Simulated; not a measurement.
CuF:

```
Cu F
1.0
     2.47101    0.00000    0.00000
     0.00000    2.47101    0.00000
     0.00000    0.00000    3.41650
Cu F
1 1
Direct
  0.00000 0.00000 0.00000
  0.50000 0.50000 0.50000
```

The cell was built by a generator and needn't be a form met in nature.

Program: an electronic-structure code. Alike in all runs: task single point; potentials or basis built-in PAW; no spin polarisation; cell as given; k mesh 6 × 6 × 4; smearing fermi-dirac 0.05 eV; the mesh is coarse, so values aren't converged.

Q: Order these runs on this cell by their pressure, lowest first.
A. level HF; cutoff (eV) 420
B. level HSE06 form with a typed share of exact exchange; cutoff (eV) 420; screening (1/Å) 0.2; share of exact exchange 0.5
C. level B3LYP; cutoff (eV) 420
D. level HSE06 form with a typed share of exact exchange; cutoff (eV) 420; screening (1/Å) 0.2; share of exact exchange 0.2
E. level r2SCAN0; cutoff (eV) 500

A: E (-3.4 GPa), B (-1.1 GPa), D (1.5 GPa), C (5.1 GPa), A (9.1 GPa).

Caveats: all runs use coarse meshes; the PAW data sets come from PBE, with cores solved anew for the run's functional, which leaves a small shift of forces and pressure; the thresholds are loose for stress; the run has no spin polarisation (some runs).

Timing: 5 timed runs behind this (inputs of 2 atoms) took 11 to 19 s of wall time each (median 12 s), on 2 threads of AMD EPYC 7R13 (Zen 3) or Arm Neoverse V1, plus one NVIDIA H100 GPU for 3 of the runs. The hosts were shared, so the times are rough. The program was a development build.
